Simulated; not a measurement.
# V2CoO4: the cost of one run

Computed with an electronic-structure code (DFT PBE+U (U_eff = 3.2 eV on V 3d, 3.3 eV on Co 3d), scalar-relativistic, plane waves, PAW, unless a step's input says otherwise).

### 1 The starting structure

The structure is cubic, space group Fd-3m (No. 227). Conventional cell: a = 8.407 Å, b = 8.407 Å, c = 8.407 Å, α = 90.00°, β = 90.00°, γ = 90.00°. Around V (site symmetry -3m) lie 6 O at 2.01 Å. Co (site symmetry -43m) has 4 O at 1.98 Å as nearest neighbours. O (site symmetry 3m) is surrounded by 1 Co at 1.98 Å and 3 V at 2.01 Å.

Structure file:

```xyz
14
Lattice="0.0000 4.2035 4.2035 4.2035 0.0000 4.2035 4.2035 4.2035 0.0000" Properties=species:S:1:pos:R:3 pbc="T T T"
V     5.2544    5.2544    5.2544
V     5.2544    3.1526    3.1526
V     3.1526    3.1526    5.2544
V     3.1526    5.2544    3.1526
Co    2.1018    2.1018    2.1018
Co    0.0000    0.0000    0.0000
O     3.2451    3.2451    3.2451
O     7.2636    5.3469    5.3469
O     5.1619    5.1619    3.2451
O     5.3469    7.2636    5.3469
O     3.2451    5.1619    5.1619
O     7.2636    7.2636    7.2636
O     5.1619    3.2451    5.1619
O     5.3469    5.3469    7.2636
```

The moments start at V 2.00; Co 3.00 μB.

### 2 First run, at the start cell

File input.yaml:

```yaml
crystal:
  lattice:
    - [0.0, 4.2035, 4.2035]
    - [4.2035, 0.0, 4.2035]
    - [4.2035, 4.2035, 0.0]
  atoms:
    - { symbol: V, position: [0.625, 0.625, 0.625], spin: 2.0 }
    - { symbol: V, position: [0.125, 0.625, 0.625], spin: 2.0 }
    - { symbol: V, position: [0.625, 0.625, 0.125], spin: 2.0 }
    - { symbol: V, position: [0.625, 0.125, 0.625], spin: 2.0 }
    - { symbol: Co, position: [0.25, 0.25, 0.25], spin: 3.0 }
    - { symbol: Co, position: [0.0, 0.0, 0.0], spin: 3.0 }
    - { symbol: O, position: [0.386, 0.386, 0.386] }
    - { symbol: O, position: [0.408, 0.864, 0.864] }
    - { symbol: O, position: [0.386, 0.386, 0.842] }
    - { symbol: O, position: [0.864, 0.408, 0.864] }
    - { symbol: O, position: [0.842, 0.386, 0.386] }
    - { symbol: O, position: [0.864, 0.864, 0.864] }
    - { symbol: O, position: [0.386, 0.842, 0.386] }
    - { symbol: O, position: [0.864, 0.864, 0.408] }
basis:
  ecutwfc: 420
  ecutrho_ratio: 4
kpoints:
  mp_grid: { grid: [3, 3, 3] }
hamiltonian:
  xc: pbe
  hubbard:
    sites:
      - { species: V, l: d, u_eff: 3.25 }
      - { species: Co, l: d, u_eff: 3.3 }
scf:
  occupations: { method: gaussian, width: 0.05 }
output:
  forces: true
  stress: true
  eigenvalues: true
  populations: true
  hubbard: { sites: [{ species: V, l: d }, { species: Co, l: d }] }
magnetization:
  spin_polarized: true
```

Launch:

```console
$ dft run input.yaml --threads 4 --pin off --max-ram 10240MiB --backend cpu --events-out ev --progress --plain --runs-dir out
```

**Question.** How long does this run take on 4 threads of Intel Xeon at 2.70GHz, shared host, and how much memory does it need?

About 2.5 min, with a peak of 1.6 GiB.
